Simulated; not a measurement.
**interstitial Li in Si: molecular dynamics**

The plan is to see whether the interstitial stays in its void or moves on. The start is relaxed first. Runs: 290 steps of 1 fs at constant energy, with velocities drawn for 3000 K; 190 steps of 1.5 fs under a Nosé-Hoover thermostat at 2100 K. The host cell (diamond) has 16 atoms; the extra atom is the last.

Method: DFT PBE, plane waves, PAW, scalar-relativistic, collinear spin.

## (1) The structure to begin with

The cell holds 17 atoms (LiSi16): a = 7.679 Å, b = 7.679 Å, c = 7.679 Å, α = 60.00°, β = 60.00°, γ = 60.00°.

Its coordinates follow in the input file.

## (2) Relaxing the start

File input.yaml:

```yaml
crystal:
  lattice:
    - [0.0, 5.43, 5.43]
    - [5.43, 0.0, 5.43]
    - [5.43, 5.43, 0.0]
  atoms:
    - { symbol: Si, position: [0.0, 0.0, 0.0] }
    - { symbol: Si, position: [0.125, 0.125, 0.125] }
    - { symbol: Si, position: [0.0, 0.0, 0.5] }
    - { symbol: Si, position: [0.125, 0.125, 0.625] }
    - { symbol: Si, position: [0.0, 0.5, 0.0] }
    - { symbol: Si, position: [0.125, 0.625, 0.125] }
    - { symbol: Si, position: [0.0, 0.5, 0.5] }
    - { symbol: Si, position: [0.125, 0.625, 0.625] }
    - { symbol: Si, position: [0.5, 0.0, 0.0] }
    - { symbol: Si, position: [0.625, 0.125, 0.125] }
    - { symbol: Si, position: [0.5, 0.0, 0.5] }
    - { symbol: Si, position: [0.625, 0.125, 0.625] }
    - { symbol: Si, position: [0.5, 0.5, 0.0] }
    - { symbol: Si, position: [0.625, 0.625, 0.125] }
    - { symbol: Si, position: [0.5, 0.5, 0.5] }
    - { symbol: Si, position: [0.625, 0.625, 0.625] }
    - { symbol: Li, position: [0.8136206, 0.3095268, 0.0645265], spin: 1.0 }
magnetization:
  spin_polarized: true
basis:
  ecutwfc: 420.0
kpoints:
  mp_grid: { grid: [2, 2, 2] }
hamiltonian:
  xc: pbe
  pseudopotentials: { kind: paw, paw: { folder: soft_1 } }
scf:
  occupations: { method: fermi_dirac, width: 0.05 }
  lower_state_search: "off"
relax:
  f_tol: 0.08
  max_steps: 25
  adjacent_minimum: "off"
```

On the command line:

```console
> dft run input.yaml --threads 1 --pin off --max-ram 3072MiB --backend cpu --events-out ev --progress --plain --runs-dir out
```

Standard output (excerpt; [...] marks lines left out):

```text
Warning: RAYON_NUM_THREADS=1 ignored (pool sized by the plan → 1); use --threads N
[...]
Pseudopotentials: kind: paw
Pseudopotential: Si, paw, valence charge 4, recommended cutoff 420 eV (normal), <dir>
Pseudopotential: Li, paw, valence charge 3, recommended cutoff 420 eV (normal), <dir>
Functional definition: PBE
[...]
Crystal: 17 atoms, lattice volume = 320.206 Å³
Basis set: ecut = 420 eV, 6231 PW (Γ), exchange–correlation on 108×108×108 points (8 copies of the dense FFT grid, shifted against one another)
Bands: 51, of which v1, the nominal top of the filled ones, is band 34 counted from 1 (33 counted from 0)
Symmetry: 1 space group operations
Space group: P1 (ITA 1), of the structure as read, at distance tolerance 6.8e-5 Å
Magnetic group: BNS 1.1 (UNI 1), of the structure as read, at distance tolerance 6.8e-5 Å
k-points: 8
[...]
WARN: the starting moments were not kept: the SCF closed with an absolute magnetisation of 1.4e-3 μB, where they sum to 1 μB in size (1 site). That is at most 0.1 of that sum. Measured as dr2_m measures the in/out step, that magnetisation stands 2.0e-8 eV from none, at or under the [...]
relax step   1: F+E_penalty+E_count = -10374.94342970 eV  Δ(F+E_penalty+E_count) = +0.000e0 eV  max|allowed force component| = 1.344e0 eV/Å  Δτ_max = 0.0000 Å  (12 SCF iters, dr2 threshold 1.00e-4 eV, accepted)
[...]
relax step   2: F+E_penalty+E_count = -10375.27612985 eV  Δ(F+E_penalty+E_count) = -3.327e-1 eV  max|allowed force component| = 4.669e-1 eV/Å  Δτ_max = 0.0968 Å  (4 SCF iters, dr2 threshold 1.00e-4 eV, accepted)
[...]
relax step   3: F+E_penalty+E_count = -10375.33437228 eV  Δ(F+E_penalty+E_count) = -5.824e-2 eV  max|allowed force component| = 5.151e-2 eV/Å  Δτ_max = 0.0685 Å  (6 SCF iters, dr2 threshold 1.36e-5 eV, accepted)
[...]
spin=Collinear: Resta preconditioning applied to the charge; magnetization (m = ρ↑ − ρ↓) channel mixes plain (no charge-response kernel on spin).
```

## (3) The log goes on: start relaxed

The log, continued:

```text
the starting moments were not kept: the SCF closed with an absolute magnetisation of 3.6e-6 μB, where they sum to 1 μB in size (1 site). That is at most 0.1 of that sum. Measured as dr2_m measures the in/out step, that magnetisation stands 3.5e-13 eV from none, at or under the dr2_threshold of 1.0e-7 eV: it is no larger than a step whose dr2_m would equal this threshold.
relax step   4: F+E_penalty+E_count = -10375.33437229 eV  Δ(F+E_penalty+E_count) = -1.035e-8 eV  max|allowed force component| = 5.150e-2 eV/Å  Δτ_max = 0.0000 Å  (3 SCF iters, accepted)
preconditioner: auto → Kerker (q_TF=auto, 2.102 Å⁻¹)  [metal: Δε(μ)=0.122 eV  Ē_g=8.011 eV  σ=0.050 eV  W_gap=0.45  n_scr=58 (ndim 8)  ℏωp=16.7 eV  f_vac=0.000  D(μ)=4.11/eV (n_scr^D=14)]
spin=Collinear: Kerker preconditioning applied to the charge; magnetization (m = ρ↑ − ρ↓) channel mixes plain (no charge-response kernel on spin).
the starting moments were not kept: the SCF closed with an absolute magnetisation of 1.4e-5 μB, where they sum to 1 μB in size (1 site). That is at most 0.1 of that sum. Measured as dr2_m measures the in/out step, that magnetisation stands 4.4e-12 eV from none, at or under the dr2_threshold of 1.0e-7 eV: it is no larger than a step whose dr2_m would equal this threshold.
relax step   5: F+E_penalty+E_count = -10375.33746155 eV  Δ(F+E_penalty+E_count) = -3.089e-3 eV  max|allowed force component| = 5.627e-2 eV/Å  Δτ_max = 0.0207 Å  (6 SCF iters, accepted)
preconditioner: auto → Kerker (q_TF=auto, 2.102 Å⁻¹)  [metal: Δε(μ)=0.099 eV  Ē_g=8.016 eV  σ=0.050 eV  W_gap=0.41  n_scr=58 (ndim 8)  ℏωp=16.7 eV  f_vac=0.000  D(μ)=5.10/eV (n_scr^D=26)]
spin=Collinear: Kerker preconditioning applied to the charge; magnetization (m = ρ↑ − ρ↓) channel mixes plain (no charge-response kernel on spin).
the starting moments were not kept: the SCF closed with an absolute magnetisation of 4.2e-6 μB, where they sum to 1 μB in size (1 site). That is at most 0.1 of that sum. Measured as dr2_m measures the in/out step, that magnetisation stands 4.8e-13 eV from none, at or under the dr2_threshold of 1.0e-7 eV: it is no larger than a step whose dr2_m would equal this threshold.
relax step   6: F+E_penalty+E_count = -10375.37734871 eV  Δ(F+E_penalty+E_count) = -3.989e-2 eV  max|allowed force component| = 2.431e-1 eV/Å  Δτ_max = 0.1972 Å  (10 SCF iters, accepted)
preconditioner: auto → Kerker (q_TF=auto, 2.102 Å⁻¹)  [metal: Δε(μ)=0.003 eV  Ē_g=8.013 eV  σ=0.050 eV  W_gap=0.02  n_scr=58 (ndim 8)  ℏωp=16.7 eV  f_vac=0.000  D(μ)=5.10/eV (n_scr^D=26)]
spin=Collinear: Kerker preconditioning applied to the charge; magnetization (m = ρ↑ − ρ↓) channel mixes plain (no charge-response kernel on spin).
the starting moments were not kept: the SCF closed with an absolute magnetisation of 3.8e-5 μB, where they sum to 1 μB in size (1 site). That is at most 0.1 of that sum. Measured as dr2_m measures the in/out step, that magnetisation stands 1.7e-10 eV from none, at or under the dr2_threshold of 5.9e-5 eV: it is no larger than a step whose dr2_m would equal this threshold.
relax step   7: F+E_penalty+E_count = -10375.47907279 eV  Δ(F+E_penalty+E_count) = -1.017e-1 eV  max|allowed force component| = 3.233e-1 eV/Å  Δτ_max = 0.1953 Å  (7 SCF iters, dr2 threshold 5.91e-5 eV, accepted)
preconditioner: auto → Kerker (q_TF=auto, 2.102 Å⁻¹)  [metal: Δε(μ)=0.093 eV  Ē_g=8.019 eV  σ=0.050 eV  W_gap=0.38  n_scr=58 (ndim 8)  ℏωp=16.7 eV  f_vac=0.000  D(μ)=4.92/eV (n_scr^D=26)]
spin=Collinear: Kerker preconditioning applied to the charge; magnetization (m = ρ↑ − ρ↓) channel mixes plain (no charge-response kernel on spin).
the starting moments were not kept: the SCF closed with an absolute magnetisation of 9.9e-5 μB, where they sum to 1 μB in size (1 site). That is at most 0.1 of that sum. Measured as dr2_m measures the in/out step, that magnetisation stands 3.6e-10 eV from none, at or under the dr2_threshold of 1.0e-4 eV: it is no larger than a step whose dr2_m would equal this threshold.
relax step   8: F+E_penalty+E_count = -10375.61550570 eV  Δ(F+E_penalty+E_count) = -1.364e-1 eV  max|allowed force component| = 2.914e-1 eV/Å  Δτ_max = 0.1953 Å  (7 SCF iters, dr2 threshold 1.00e-4 eV, accepted)
preconditioner: auto → Kerker (q_TF=auto, 2.102 Å⁻¹)  [metal: Δε(μ)=0.096 eV  Ē_g=8.020 eV  σ=0.050 eV  W_gap=0.41  n_scr=58 (ndim 8)  ℏωp=16.7 eV  f_vac=0.000  D(μ)=4.59/eV (n_scr^D=14)]
spin=Collinear: Kerker preconditioning applied to the charge; magnetization (m = ρ↑ − ρ↓) channel mixes plain (no charge-response kernel on spin).
the starting moments were not kept: the SCF closed with an absolute magnetisation of 7.4e-5 μB, where they sum to 1 μB in size (1 site). That is at most 0.1 of that sum. Measured as dr2_m measures the in/out step, that magnetisation stands 1.5e-10 eV from none, at or under the dr2_threshold of 6.9e-5 eV: it is no larger than a step whose dr2_m would equal this threshold.
relax step   9: F+E_penalty+E_count = -10375.75266544 eV  Δ(F+E_penalty+E_count) = -1.372e-1 eV  max|allowed force component| = 2.038e-1 eV/Å  Δτ_max = 0.2000 Å  (7 SCF iters, dr2 threshold 6.90e-5 eV, accepted)
preconditioner: auto → Resta (q_TF=auto, 2.102 Å⁻¹)  ε∞=5.3  [insulator: Δε(μ)=0.154 eV  Ē_g=8.029 eV  σ=0.050 eV  W_gap=0.57  n_scr=58 (ndim 8)  ℏωp=16.7 eV  f_vac=0.000  D(μ)=4.29/eV (n_scr^D=14)  ε∞_Penn≈5.3]
spin=Collinear: Resta preconditioning applied to the charge; magnetization (m = ρ↑ − ρ↓) channel mixes plain (no charge-response kernel on spin).
the starting moments were not kept: the SCF closed with an absolute magnetisation of 1.3e-4 μB, where they sum to 1 μB in size (1 site). That is at most 0.1 of that sum. Measured as dr2_m measures the in/out step, that magnetisation stands 4.2e-10 eV from none, at or under the dr2_threshold of 2.0e-5 eV: it is no larger than a step whose dr2_m would equal this threshold.
relax step  10: F+E_penalty+E_count = -10375.83447947 eV  Δ(F+E_penalty+E_count) = -8.181e-2 eV  max|allowed force component| = 5.659e-2 eV/Å  Δτ_max = 0.2000 Å  (7 SCF iters, dr2 threshold 2.03e-5 eV, accepted)
preconditioner: auto → Resta (q_TF=auto, 2.102 Å⁻¹)  ε∞=5.3  [insulator: Δε(μ)=0.167 eV  Ē_g=8.030 eV  σ=0.050 eV  W_gap=0.59  n_scr=58 (ndim 8)  ℏωp=16.7 eV  f_vac=0.000  D(μ)=4.19/eV (n_scr^D=14)  ε∞_Penn≈5.3]
spin=Collinear: Resta preconditioning applied to the charge; magnetization (m = ρ↑ − ρ↓) channel mixes plain (no charge-response kernel on spin).
the starting moments were not kept: the SCF closed with an absolute magnetisation of 2.0e-6 μB, where they sum to 1 μB in size (1 site). That is at most 0.1 of that sum. Measured as dr2_m measures the in/out step, that magnetisation stands 7.6e-14 eV from none, at or under the dr2_threshold of 1.0e-7 eV: it is no larger than a step whose dr2_m would equal this threshold.
relax step  11: F+E_penalty+E_count = -10375.83447952 eV  Δ(F+E_penalty+E_count) = -4.754e-8 eV  max|allowed force component| = 5.661e-2 eV/Å  Δτ_max = 0.0000 Å  (4 SCF iters, accepted)
Magnetization: -0.0000 μB (33.5000 up, 33.5000 down)
Absolute magnetization: 0.0000 μB (∫|ρ↑−ρ↓|, with the PAW one-centre terms)
Spin contamination: 0.0000 ħ² per cell (⟨S²⟩ above its minimum at these occupations)
Per-site moments (μB) at R_I (Å): [(-1.3366033721546486e-8, 0.9680795382451078), (1.580557793178521e-8, 0.948440104765002), (-2.9967475782620556e-10, 0.9686757574068791), (-3.8850889652569146e-9, 0.9618659168475154), (-1.3708229808392966e-8, 0.968101096887332), (3.808118690693514e-8, 0.9619118797722275), (5.998626889342372e-9, 0.9618659168475154), (-2.410447220622578e-9, 0.9618670336068225), (5.98018932229808e-9, 0.9484211963912526), (1.542979716163102e-8, 0.9484342243174759), (-1.7082458732584017e-9, 0.9686570170536162), (-7.11045840662316e-8, 0.949192078061741), (-1.2262687794109675e-8, 0.9681091518460289), (1.9316741048359335e-8, 0.9484211963912526), (-2.8750684664753847e-9, 0.9686251183451615), (-2.596695260772588e-9, 0.9618673603017441), (9.727522151884733e-9, 0.9878150674630395)]
Free energy (F): -10375.834480 eV
[...]
Harris-Foulkes:  -10375.834480 eV  (|F-HF|=4.37e-11)
Internal energy: -10375.801081 eV  (E = F + TS)
E sigma→0 (E₀):  -10375.817780 eV
Entropy (-TS):   -0.033398 eV (-1.965 meV/atom)
Fermi energy:    7.107524 eV
--- Per-component energies (eV) ---
  E_band       = 12.204848
  E_kinetic    = 676.604186
  E_local      = -513.947070  (includes V_loc(G=0)·N_el)
  E_nonlocal   = 345.182632
  E_hartree    = 163.715032
  E_xc         = -914.295479
  E_vxc        = -778.529535  (∫ρ·V_xc dr)
  E_paw        = -8210.699365  (= ΣΔE_a)
  E_vpaw       = -44.536289  (= ΣTr[D̂ρ^β])
  E_aug_tail   = 0.000861  (compensation charges beyond the density's cutoff)
  E_ewald      = -1922.361880
  E_smearing   = -0.033398  (= −TS)
  E_closure    = 0.000000  (closes the sum)
  Σ components = -10375.834480   (vs F -10375.834480, Δ=0.00e0)
--- Forces (eV/Å), atoms counted from 1 ---
  atom   1  Si     0.00206032    -0.01188942     0.01125398
  atom   2  Si     0.00077543    -0.02784067     0.00073545
  atom   3  Si     0.00109060     0.00619946    -0.00090400
  atom   4  Si    -0.00046849    -0.01092748     0.01031826
  atom   5  Si    -0.01084598    -0.01269039    -0.00253500
  atom   6  Si    -0.01669926    -0.01514540     0.01562659
  atom   7  Si    -0.01423284    -0.01404328     0.01411533
  atom   8  Si    -0.00962070    -0.01148407     0.00012950
  atom   9  Si     0.01326548     0.01413509    -0.01385279
  atom  10  Si     0.00213740    -0.00004622     0.02875208
  atom  11  Si     0.00114097     0.00094328    -0.00627701
  atom  12  Si     0.02027911     0.02004689    -0.02017261
  atom  13  Si    -0.01130583     0.00277924     0.01251274
  atom  14  Si    -0.03070298     0.00290694    -0.00357620
  atom  15  Si     0.00638568     0.00104872    -0.00106130
  atom  16  Si    -0.00987148     0.00002717     0.01112506
  atom  17  Li     0.05661291     0.05598054    -0.05619046
  max |Σ_I F_I| component: 4.06e-7 eV/Å
--- Relaxed structure (11 steps of the walk, 11 accepted, 0 SCFs on fresh bases) ---
  F+E_penalty+E_count = -10375.83447952 eV   max|allowed force component| = 5.661e-2 eV/Å
  atoms:
    - { symbol: Si, position: [0.005212746513021968, -0.00028282080266162253, -0.010058151401176694] }
    - { symbol: Si, position: [0.13900665028601863, 0.1248201972032005, 0.11115373471720588] }
    - { symbol: Si, position: [0.0068605698398159064, 0.0015936579929822624, 0.48973081572410226] }
    - { symbol: Si, position: [0.12743617261596368, 0.1296352400161928, 0.6156129242645186] }
    - { symbol: Si, position: [0.005222346865826011, 0.5049613929830418, -0.010057183994844288] }
    - { symbol: Si, position: [0.12573902589869917, 0.6255246777465149, 0.12306378581535987] }
    - { symbol: Si, position: [0.0017979324839689226, 0.5015144203036312, 0.4949774499323758] }
    - { symbol: Si, position: [0.1274680870704833, 0.6270913656029122, 0.6156099268108917] }
    - { symbol: Si, position: [0.5056591221511619, 0.005609349250763729, -0.016911199323857762] }
    - { symbol: Si, position: [0.6251014010026692, 0.12481164121155613, 0.11109544556126477] }
    - { symbol: Si, position: [0.5019277974203089, 0.0016064643956036906, 0.4896796829460479] }
    - { symbol: Si, position: [0.6280805992848333, 0.12782748344175893, 0.6160931409403831] }
    - { symbol: Si, position: [0.4999430756801303, 0.5049693345876519, -0.010058212896495] }
    - { symbol: Si, position: [0.6250753389127246, 0.6389611083497075, 0.11097866344668195] }
    - { symbol: Si, position: [0.5019468621107244, 0.5066279368205879, 0.4895784703107299] }
    - { symbol: Si, position: [0.6299182623845914, 0.6271095959724935, 0.6156064301779025] }
    - { symbol: Li, position: [0.7572246094790589, 0.2571457549240624, 0.22843077696891012] }
```

Run time: 67 s. Hardware: 1 thread of Intel Xeon 6975P-C (Granite Rapids), shared host; peak memory 0.7 GiB.

Step by step:

```csv
step,energy from step 1 (eV/cell),largest force component (eV/Å)
1,0.0000,1.3444
2,-0.3327,0.4669
3,-0.3909,0.0515
4,-0.3909,0.0515
5,-0.3940,0.0563
6,-0.4339,0.2431
7,-0.5356,0.3233
8,-0.6721,0.2914
9,-0.8092,0.2038
10,-0.8910,0.0566
11,-0.8911,0.0566
```

Step 1 is the start. Steps 4, 11 solve the same geometry again.

The atom that moved most is Li17, by 1.03 Å.

## (4) Run 1

290 steps of 1 fs at constant energy, with velocities drawn for 3000 K, from the relaxed start.

File input.yaml:

```yaml
crystal:
  lattice:
    - [0.0, 5.43, 5.43]
    - [5.43, 0.0, 5.43]
    - [5.43, 5.43, 0.0]
  atoms:
    - { symbol: Si, position: [0.00521275, -0.00028282, -0.01005815] }
    - { symbol: Si, position: [0.13900665, 0.1248202, 0.11115373] }
    - { symbol: Si, position: [0.00686057, 0.00159366, 0.48973082] }
    - { symbol: Si, position: [0.12743617, 0.12963524, 0.61561292] }
    - { symbol: Si, position: [0.00522235, 0.50496139, -0.01005718] }
    - { symbol: Si, position: [0.12573903, 0.62552468, 0.12306379] }
    - { symbol: Si, position: [0.00179793, 0.50151442, 0.49497745] }
    - { symbol: Si, position: [0.12746809, 0.62709137, 0.61560993] }
    - { symbol: Si, position: [0.50565912, 0.00560935, -0.0169112] }
    - { symbol: Si, position: [0.6251014, 0.12481164, 0.11109545] }
    - { symbol: Si, position: [0.5019278, 0.00160646, 0.48967968] }
    - { symbol: Si, position: [0.6280806, 0.12782748, 0.61609314] }
    - { symbol: Si, position: [0.49994308, 0.50496933, -0.01005821] }
    - { symbol: Si, position: [0.62507534, 0.63896111, 0.11097866] }
    - { symbol: Si, position: [0.50194686, 0.50662794, 0.48957847] }
    - { symbol: Si, position: [0.62991826, 0.6271096, 0.61560643] }
    - { symbol: Li, position: [0.75722461, 0.25714575, 0.22843078] }
magnetization:
  spin_polarized: true
basis:
  ecutwfc: 420.0
kpoints:
  mp_grid: { grid: [2, 2, 2] }
hamiltonian:
  xc: pbe
  pseudopotentials: { kind: paw, paw: { folder: soft_1 } }
scf:
  occupations: { method: fermi_dirac, width: 0.05 }
  lower_state_search: "off"
md:
  timestep: 1
  n_steps: 290
  ensemble: nve
  temperature: 3000.0
  initial_velocities: maxwell_boltzmann
  seed: 461558
```

On the command line:

```console
> dft run input.yaml --threads 1 --pin off --max-ram 3072MiB --backend cpu --events-out ev --progress --plain --runs-dir out
```

Standard output (excerpt; [...] marks lines left out):

```text
Warning: md: disabling space-group detection — thermal motion breaks the input geometry's symmetry, so no spatial operation reduces the k-mesh or symmetrises the density; time reversal is kept, so that k and −k are solved as one point where they differ and the mesh holds both, and exact [...]
Warning: RAYON_NUM_THREADS=1 ignored (pool sized by the plan → 1); use --threads N
[...]
[... 4 set-up lines as earlier in the session ...]
[...]
md step     9: t =     9.00 fs  T =  2261.0 K  F+E_penalty+E_count = -10374.30323137 eV  E_kin = 4.676131 eV  conserved = -10369.62710068 eV  (6 SCF iters)
[...]
md step    12: t =    12.00 fs  T =  1886.8 K  F+E_penalty+E_count = -10373.52786781 eV  E_kin = 3.902306 eV  conserved = -10369.62556140 eV  (6 SCF iters)
md step    13: t =    13.00 fs  T =  1780.6 K  F+E_penalty+E_count = -10373.30779988 eV  E_kin = 3.682635 eV  conserved = -10369.62516470 eV  (6 SCF iters)
md step    14: t =    14.00 fs  T =  1689.1 K  F+E_penalty+E_count = -10373.11824653 eV  E_kin = 3.493379 eV  conserved = -10369.62486728 eV  (6 SCF iters)
```

## (5) The log goes on: dynamics from the start

The log, continued (excerpt; [...] marks lines left out):

```text
md step    15: t =    15.00 fs  T =  1614.6 K  F+E_penalty+E_count = -10372.96385158 eV  E_kin = 3.339167 eV  conserved = -10369.62468489 eV  (6 SCF iters)
[...]
md step    32: t =    32.00 fs  T =  1887.1 K  F+E_penalty+E_count = -10373.53070711 eV  E_kin = 3.902803 eV  conserved = -10369.62790423 eV  (6 SCF iters)
[...]
  atom   4  Si     0.82566622    -0.64601895    -1.20545994
  atom   5  Si    -0.03858811    -0.06759282    -1.29624409
  atom   6  Si     0.68469956     0.46296084     0.07639211
  atom   7  Si    -0.87720448    -1.26234494    -0.28330925
  atom   8  Si     0.52948625    -0.80841668     0.40583989
[...]
--- MD trajectory: 290 steps, t = 0.0 → 290.0 fs ---
  final state: T = 1546.5 K   F+E_penalty+E_count = -10372.82552377 eV   E_kin = 3.198381 eV
  conserved energy: peak-to-peak 5.376e-3 eV (3.162e-4 eV/atom) over 290.0 fs
```

It took 14 min on 1 thread of Intel Xeon 6975P-C (Granite Rapids), shared host; peak memory 0.68 GiB.

[end of part 1 of 3]
